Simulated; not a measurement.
# W: the order of phases at one pressure, part 3 of 4

Which of fcc, bcc, hcp, diamond, omega, beta tin has the lowest enthalpy for W at one common pressure? The runs shown use LAPW. Companion runs by PAW are cited.

DFT PBE; a cell built from a prototype (fcc type), not taken from measurement.

## Step 4: Hcp relaxed under pressure, LAPW

Input file input.yaml:

```yaml
crystal:
  lattice:
    - [2.298752522, 0.0, 0.0]
    - [-1.149376261, 1.9907780811, 0.0]
    - [0.0, 0.0, 3.6542760418]
  atoms:
    - { symbol: W, position: [0.3333333333, 0.6666666667, 0.25] }
    - { symbol: W, position: [0.6666666667, 0.3333333333, 0.75] }
kpoints:
  mp_grid: { grid: [19, 19, 11] }
scf:
  occupations: { method: fermi_dirac, width: 0.1 }
hamiltonian:
  xc: pbe
  pseudopotentials: { kind: all_electron, lapw: { basis_error: 0.0005 } }
output:
  forces: true
  stress: true
  eigenvalues: true
relax:
  f_tol: 0.005
  max_steps: 12
  cell: { p_target: 700.0, stress_tol: 0.35 }
```

Launch:

```sh
$ dft run input.yaml --threads 1 --pin off --max-ram 3584MiB --backend cpu --events-out ev --progress --plain --runs-dir out
```

Log:

```text
The last accepted step is kept in <dir> (removed where the run ends without a failure and the disk answers)
LAPW: plane waves up to 12.041 Å⁻¹, error target 5.0e-4 eV per atom; small_component_spin mean_spin; W in spheres of 1.095 Å, 46 of its electrons in bands, Dirac shells []
Engine: dft
Pseudopotentials: kind: all_electron
Pseudopotential: W, LAPW, valence charge 46, Koelling and Harmon's equation, gaussian nucleus
Functional definition: PBE
  parameter kappa = 0.804
  parameter beta = 0.06672455060314922
  exchange = pbe_x(kappa = kappa, mu = beta*pi^2/3)
  correlation = pbe_c(beta = beta)
Crystal: 2 atoms, lattice volume = 16.723 Å³
Basis set: ecut = 552.3639342698903 eV, 513 PW (Γ), exchange–correlation at level 2
Bands: 56, of which v1, the nominal top of the filled ones, is band 46 counted from 1 (45 counted from 0)
Symmetry: 24 space group operations
Space group: P63/mmc (ITA 194), of the structure as read, at distance tolerance 2.6e-5 Å
k-points: 240 of 3971
Non-local potential: W, projectors of the file, none
Initial density: superposition of atomic densities (chi_scale 0.1, normalization cell)
Initial wavefunctions: plane waves of lowest kinetic energy (no species holds an atomic orbital)
Functional: x = pbe(κ = 0.804, μ = 0.2195149727645171), c = pbe(β = 0.06672455060314922)
iter 1 solved again at ethr=7.09e-5 eV; its pass at ethr=1.00e-1 eV (dr2=6.52e-2 eV) is discarded
SCF iter   1: F=—  HF=-878383.676491 eV  |F-HF|=—  |Δ(HF+E_count)|=         —  Δρ=2.77e-2  dr2=6.54e-2  ethr=7.09e-5  ⟨swp⟩=3.0  Hψ=87063  notcnv=0
preconditioner: auto → Kerker (q_TF=auto, 3.625 Å⁻¹)  [metal: Δε(μ)=0.005 eV  Ē_g=37.530 eV  σ=0.100 eV  W_gap=0.01  n_scr=22 (ndim 8)  ℏωp=65.5 eV  f_vac=0.000  D(μ)=1.12/eV (n_scr^D=10)]
SCF iter   2: F=—  HF=-878383.397361 eV  |F-HF|=—  |Δ(HF+E_count)|=   2.79e-1  Δρ=1.60e-2  dr2=3.06e-2  ethr=7.09e-5  ⟨swp⟩=2.0  Hψ=40090  notcnv=0
SCF iter   3: F=—  HF=-878383.349428 eV  |F-HF|=—  |Δ(HF+E_count)|=   4.79e-2  Δρ=1.29e-2  dr2=1.95e-2  ethr=3.33e-5  ⟨swp⟩=2.0  Hψ=39518  notcnv=0
SCF iter   4: F=—  HF=-878383.341662 eV  |F-HF|=—  |Δ(HF+E_count)|=   7.77e-3  Δρ=5.60e-3  dr2=4.00e-3  ethr=2.12e-5  ⟨swp⟩=2.0  Hψ=39518  notcnv=0
iter 5 solved again at ethr=2.05e-8 eV; its pass at ethr=4.35e-6 eV (dr2=1.89e-5 eV) is discarded
SCF iter   5: F=—  HF=-878383.340208 eV  |F-HF|=—  |Δ(HF+E_count)|=   1.45e-3  Δρ=4.40e-4  dr2=1.89e-5  ethr=2.05e-8  ⟨swp⟩=2.4  Hψ=67388  notcnv=0
SCF iter   6: F=—  HF=-878383.340205 eV  |F-HF|=—  |Δ(HF+E_count)|=   3.55e-6  Δρ=7.45e-5  dr2=2.81e-7  ethr=2.05e-8  ⟨swp⟩=2.0  Hψ=39527  notcnv=0
SCF iter   7: F=-878383.340205 eV  HF=-878383.340205 eV  |F-HF|=2.33e-10  |Δ(HF+E_count)|=   2.55e-8  Δρ=1.68e-5  dr2=2.07e-8  ethr=3.05e-10  ⟨swp⟩=2.0  Hψ=39526  notcnv=0
SCF 1 converged in 7 iterations: F = -878383.340205 eV  dr2 = 2.07e-8
relax step   1: F+E_penalty+E_count = -878383.34020470 eV  Δ(F+E_penalty+E_count) = +0.000e0 eV  max|allowed force component| = 2.961e-16 eV/Å  Δτ_max = 0.0000 Å  P = +694.910 GPa  Ω = 16.723 Å³  (7 SCF iters, accepted)
Crystal: 2 atoms, lattice volume = 16.635 Å³
Basis set: ecut = 554.3114448367991 eV, 513 PW (Γ), exchange–correlation at level 2
Initial density: handed on by an earlier stage of this run
Initial wavefunctions: those handed on with the density
iter 1 solved again at ethr=6.56e-10 eV; its pass at ethr=1.00e-1 eV (dr2=6.03e-7 eV) is discarded
SCF iter   1: F=—  HF=-878382.954775 eV  |F-HF|=—  |Δ(HF+E_count)|=         —  Δρ=2.62e-4  dr2=4.91e-6  ethr=6.56e-10  ⟨swp⟩=5.4  Hψ=82942  notcnv=0
eigensolver tolerance schedule calibrated: the retry pair's looser diagonalisation under-reported the residual by θ = 0.88 (0.11/decade); ethr = c·dr2/N_el runs at the constant in force after the calibration composes with the one it found (an armed cap, an earlier calibration), c = 8.7e-2
preconditioner: auto → Kerker (q_TF=auto, 3.628 Å⁻¹)  [metal: Δε(μ)=0.007 eV  Ē_g=38.436 eV  σ=0.100 eV  W_gap=0.02  n_scr=22 (ndim 8)  ℏωp=65.7 eV  f_vac=0.000  D(μ)=1.12/eV (n_scr^D=10)]
SCF iter   2: F=—  HF=-878382.954768 eV  |F-HF|=—  |Δ(HF+E_count)|=   6.69e-6  Δρ=2.01e-4  dr2=3.18e-6  ethr=6.56e-10  ⟨swp⟩=2.2  Hψ=39571  notcnv=0
SCF iter   3: F=—  HF=-878382.954766 eV  |F-HF|=—  |Δ(HF+E_count)|=   1.77e-6  Δρ=1.34e-4  dr2=1.56e-6  ethr=6.56e-10  ⟨swp⟩=2.0  Hψ=39518  notcnv=0
SCF iter   4: F=—  HF=-878382.954766 eV  |F-HF|=—  |Δ(HF+E_count)|=   3.00e-7  Δρ=6.46e-5  dr2=4.19e-7  ethr=6.56e-10  ⟨swp⟩=2.0  Hψ=39518  notcnv=0
SCF iter   5: F=-878382.954766 eV  HF=-878382.954766 eV  |F-HF|=1.13e-8  |Δ(HF+E_count)|=   5.20e-8  Δρ=1.86e-5  dr2=4.06e-8  ethr=3.96e-10  ⟨swp⟩=2.0  Hψ=39518  notcnv=0
SCF 2 converged in 5 iterations: F = -878382.954766 eV  dr2 = 4.06e-8
relax step   2: F+E_penalty+E_count = -878382.95476584 eV  Δ(F+E_penalty+E_count) = +3.854e-1 eV  max|allowed force component| = 5.736e-16 eV/Å  Δτ_max = 0.0000 Å  P = +707.769 GPa  Ω = 16.635 Å³  (5 SCF iters, rejected (line search))
Crystal: 2 atoms, lattice volume = 16.688 Å³
Basis set: ecut = 553.1355375293604 eV, 513 PW (Γ), exchange–correlation at level 2
iter 1 solved again at ethr=3.89e-10 eV; its pass at ethr=1.00e-1 eV (dr2=3.58e-7 eV) is discarded
SCF iter   1: F=—  HF=-878383.187937 eV  |F-HF|=—  |Δ(HF+E_count)|=         —  Δρ=1.44e-4  dr2=1.49e-6  ethr=3.89e-10  ⟨swp⟩=6.0  Hψ=79561  notcnv=0
preconditioner: auto → Kerker (q_TF=auto, 3.626 Å⁻¹)  [metal: Δε(μ)=0.010 eV  Ē_g=38.394 eV  σ=0.100 eV  W_gap=0.03  n_scr=22 (ndim 8)  ℏωp=65.5 eV  f_vac=0.000  D(μ)=1.12/eV (n_scr^D=10)]
SCF iter   2: F=—  HF=-878383.187934 eV  |F-HF|=—  |Δ(HF+E_count)|=   2.48e-6  Δρ=1.12e-4  dr2=9.90e-7  ethr=3.89e-10  ⟨swp⟩=2.0  Hψ=39518  notcnv=0
SCF iter   3: F=—  HF=-878383.187934 eV  |F-HF|=—  |Δ(HF+E_count)|=   5.06e-7  Δρ=7.50e-5  dr2=4.90e-7  ethr=3.89e-10  ⟨swp⟩=2.0  Hψ=39518  notcnv=0
SCF iter   4: F=—  HF=-878383.187934 eV  |F-HF|=—  |Δ(HF+E_count)|=   8.96e-8  Δρ=3.88e-5  dr2=1.48e-7  ethr=3.89e-10  ⟨swp⟩=2.0  Hψ=39518  notcnv=0
SCF iter   5: F=-878383.187934 eV  HF=-878383.187934 eV  |F-HF|=4.07e-9  |Δ(HF+E_count)|=   1.55e-8  Δρ=1.24e-5  dr2=1.74e-8  ethr=1.61e-10  ⟨swp⟩=2.0  Hψ=39518  notcnv=0
SCF 3 converged in 5 iterations: F = -878383.187934 eV  dr2 = 1.74e-8
relax step   3: F+E_penalty+E_count = -878383.18793357 eV  Δ(F+E_penalty+E_count) = +1.523e-1 eV  max|allowed force component| = 5.921e-16 eV/Å  Δτ_max = 0.0000 Å  P = +699.987 GPa  Ω = 16.688 Å³  (5 SCF iters, accepted)
iter 1 solved again at ethr=8.76e-12 eV; its pass at ethr=1.00e-1 eV (dr2=8.06e-9 eV) is discarded
SCF iter   1: F=—  HF=-878383.187934 eV  |F-HF|=—  |Δ(HF+E_count)|=         —  Δρ=1.03e-5  dr2=7.96e-9  ethr=2.51e-11 (applied; sched 8.76e-12)  ⟨swp⟩=3.2  Hψ=65403  notcnv=0
preconditioner: auto → Kerker (q_TF=auto, 3.626 Å⁻¹)  [metal: Δε(μ)=0.010 eV  Ē_g=38.392 eV  σ=0.100 eV  W_gap=0.03  n_scr=22 (ndim 8)  ℏωp=65.5 eV  f_vac=0.000  D(μ)=1.12/eV (n_scr^D=10)]
SCF iter   2: F=-878383.187934 eV  HF=-878383.187934 eV  |F-HF|=1.75e-9  |Δ(HF+E_count)|=   5.42e-8  Δρ=6.92e-6  dr2=4.05e-9  ethr=1.88e-11 (applied; sched 8.66e-12)  ⟨swp⟩=2.0  Hψ=39518  notcnv=0
SCF 4 converged in 2 iterations: F = -878383.187934 eV  dr2 = 4.05e-9
relax step   4: F+E_penalty+E_count = -878383.18793355 eV  Δ(F+E_penalty+E_count) = +1.292e-8 eV  max|allowed force component| = 4.903e-16 eV/Å  Δτ_max = 0.0000 Å  P = +699.986 GPa  Ω = 16.688 Å³  stress off target by 3.43e-2 GPa  SCF on the basis re-selected at this cell (its energy is not comparable with the rows above)  (2 SCF iters)
basis re-selected at this cell: Δ(F+E_penalty+E_count) = +1.292e-8 eV, ΔP = -0.001 GPa vs the last step (what re-selecting the basis moved, after the strain that the cell walked since its last selection, with what the two solves' SCF thresholds leave and, on support functions, any second-order correction that the steps lacked; it is no measure of the basis error at this ecutwfc). This SCF's stress stands 3.43e-2 GPa from its target on what of the cell is left free (relax.cell.stress_tol is 3.50e-1 GPa) and its largest allowed force component is 4.90e-16 eV/Å (relax.f_tol is 5.00e-3 eV/Å): within both
SCF converged after 2 iterations
Free energy (F): -878383.187934 eV
Harris-Foulkes:  -878383.187934 eV  (|F-HF|=1.75e-9)
Internal energy: -878383.150984 eV  (E = F + TS)
E sigma→0 (E₀):  -878383.169459 eV
Entropy (-TS):   -0.036950 eV (-18.475 meV/atom)
Fermi energy:    56.668547 eV
--- Per-component energies (eV) ---
  E_band       = -8276.802585
  E_kinetic    = 983966.113065
  E_xc         = -17703.246651
  E_electrostatic = -1844646.017398  (all electrons and nuclei)
  E_smearing   = -0.036950  (= −TS)
  E_closure    = 0.000000  (closes the sum)
  E_atoms      = -878381.577246  (free atoms, spherical and without spin; not in F)
  Σ components = -878383.187934   (vs F -878383.187934, Δ=0.00e0)
  Basis errors (estimates in eV, not in F): energy 1.1e-4 per atom: plane waves 1.0e-4 (5.4e-5 summed), levels above the bands 2.4e-105, relativity 2.7e-8, radial functions 1.2e-5, core shells 1.8e-11; eigenvalues (radial functions only) 2.2e-6; not estimated: angular momenta, meshes, grids; target (lapw.basis_error) 5.0e-4; muffin-tin radii W 1.095 Å
--- Forces (eV/Å), atoms counted from 1 ---
  atom   1  W      0.00000000     0.00000000     0.00000000
  atom   2  W     -0.00000000    -0.00000000    -0.00000000
  max |Σ_I F_I| component: 5.55e-17 eV/Å
--- Stress (GPa, compression-positive) ---
      699.965712       0.000000       0.000000
        0.000000     699.965712      -0.000000
        0.000000      -0.000000     700.026895
  P = ⅓ Tr σ = 699.9861 GPa (6999.861 kbar)
--- Band table (eV; the first three rows and the last of 240) ---
  k-point 0: bands = ["-506.2507", "-506.2507", "-360.2783", "-360.2783", "-360.2626", "-360.2626", "-360.2626", "-360.2626", "-175.3394", "-175.3391", "-175.3295", "-175.3295", "-175.3288", "-175.3288", "-175.3202", "-175.3202", "-175.3202", "-175.3202", "-18.7228", "-17.0025", "13.0759", "19.8990", "19.8990", "21.0628", "21.0628", "21.3585", "29.0979", "29.1209", "29.1563", "29.2761", "29.2761", "29.3435", "29.3435", "29.3520", "29.3520", "29.4036", "29.5007", "29.5007", "29.5678", "29.5854", "45.5067", "45.5451", "53.3208", "53.3208", "53.9669", "55.5823", "55.5823", "57.2733", "57.2733", "63.0711", "64.1574", "64.1574", "69.4542", "72.4619", "72.5452", "85.1130"]
  k-point 1: bands = ["-506.2507", "-506.2507", "-360.2783", "-360.2783", "-360.2626", "-360.2626", "-360.2626", "-360.2626", "-175.3394", "-175.3391", "-175.3295", "-175.3295", "-175.3288", "-175.3288", "-175.3202", "-175.3202", "-175.3202", "-175.3202", "-18.6915", "-17.0416", "13.2149", "19.9213", "19.9213", "21.0378", "21.0378", "21.1376", "29.0832", "29.1428", "29.1519", "29.2663", "29.2663", "29.3330", "29.3330", "29.3671", "29.3671", "29.4006", "29.5081", "29.5081", "29.5681", "29.5850", "45.6346", "45.7490", "53.1904", "53.1904", "53.8554", "55.3978", "55.3978", "57.6357", "57.6357", "62.5927", "64.3409", "64.3409", "68.9608", "72.7466", "73.5867", "82.4724"]
  k-point 2: bands = ["-506.2507", "-506.2507", "-360.2783", "-360.2783", "-360.2626", "-360.2626", "-360.2626", "-360.2626", "-175.3394", "-175.3391", "-175.3295", "-175.3295", "-175.3289", "-175.3289", "-175.3202", "-175.3202", "-175.3202", "-175.3202", "-18.5996", "-17.1546", "13.6243", "19.9867", "19.9867", "20.5155", "20.9653", "20.9653", "29.0685", "29.1397", "29.1781", "29.2495", "29.2495", "29.3088", "29.3088", "29.3917", "29.3994", "29.3994", "29.5231", "29.5231", "29.5692", "29.5840", "45.8967", "46.3974", "52.9343", "52.9343", "53.5873", "54.9230", "54.9230", "58.5754", "58.5754", "61.3636", "64.7516", "64.7516", "68.3537", "73.1424", "75.8031", "80.6962"]
  k-point 239: bands = ["-506.2507", "-506.2507", "-360.2783", "-360.2783", "-360.2626", "-360.2626", "-360.2626", "-360.2626", "-175.3389", "-175.3389", "-175.3294", "-175.3293", "-175.3293", "-175.3292", "-175.3198", "-175.3198", "-175.3197", "-175.3197", "-16.7906", "-16.7737", "14.5172", "14.5411", "16.0573", "16.4315", "19.8452", "19.9164", "29.2293", "29.2319", "29.2591", "29.2981", "29.3180", "29.3267", "29.3584", "29.3595", "29.3754", "29.3915", "29.4053", "29.4102", "29.4723", "29.4724", "48.3210", "48.3221", "50.1145", "51.2858", "55.3463", "55.5626", "57.3389", "57.5777", "64.4035", "64.6986", "76.4210", "76.8804", "79.7301", "80.1099", "82.8496", "82.9016"]
--- Relaxed structure (3 steps of the walk, 2 accepted, 1 SCFs on fresh bases) ---
  F+E_penalty+E_count = -878383.18793355 eV   max|allowed force component| = 4.903e-16 eV/Å   (the final SCF, on the basis selected at the relaxed cell)
  cell:  # Å, volume = 16.6881 Å³
    - [2.297097711329895, 1.846669974957666e-33, 5.841391139017945e-20]
    - [-1.1485488556649475, 1.9893449729867823, -2.9206955695089727e-20]
    - [9.285930297246403e-20, 0.0, 3.6518882442865834]
  atoms:
    - { symbol: W, position: [0.33333333333333326, 0.6666666666666665, 0.25] }
    - { symbol: W, position: [0.6666666666666666, 0.33333333333333326, 0.75] }
```

It took 4.5 min on 1 thread of Intel Xeon Platinum 8488C (Sapphire Rapids), shared host; peak memory 1.3 GiB.

Relaxation path:

```csv
step,energy from step 1 (eV/cell),largest force component (eV/Å),pressure (GPa),volume (Å³)
1,0.0000,0.0000,694.91,16.72
2x,0.3854,0.0000,707.77,16.64
3,0.1523,0.0000,699.99,16.69
4,0.1523,0.0000,699.99,16.69
```

Step 1 is the start. Step 4 repeats the geometry before on a plane-wave basis chosen anew for that cell, so the energy can jump there without any move; the table keeps such jumps. 1 step was tried and not accepted (marked x).

| input's cell | before | after | change |
| --- | --- | --- | --- |
| a (Å) | 2.299 | 2.297 | -0.1 % |
| b (Å) | 2.299 | 2.297 | -0.1 % |
| c (Å) | 3.654 | 3.652 | -0.1 % |
| volume (Å³/atom) | 8.36 | 8.34 | -0.2 % |

Result: pressure 699.99 GPa; no gap.

[end of part 3 of 4]
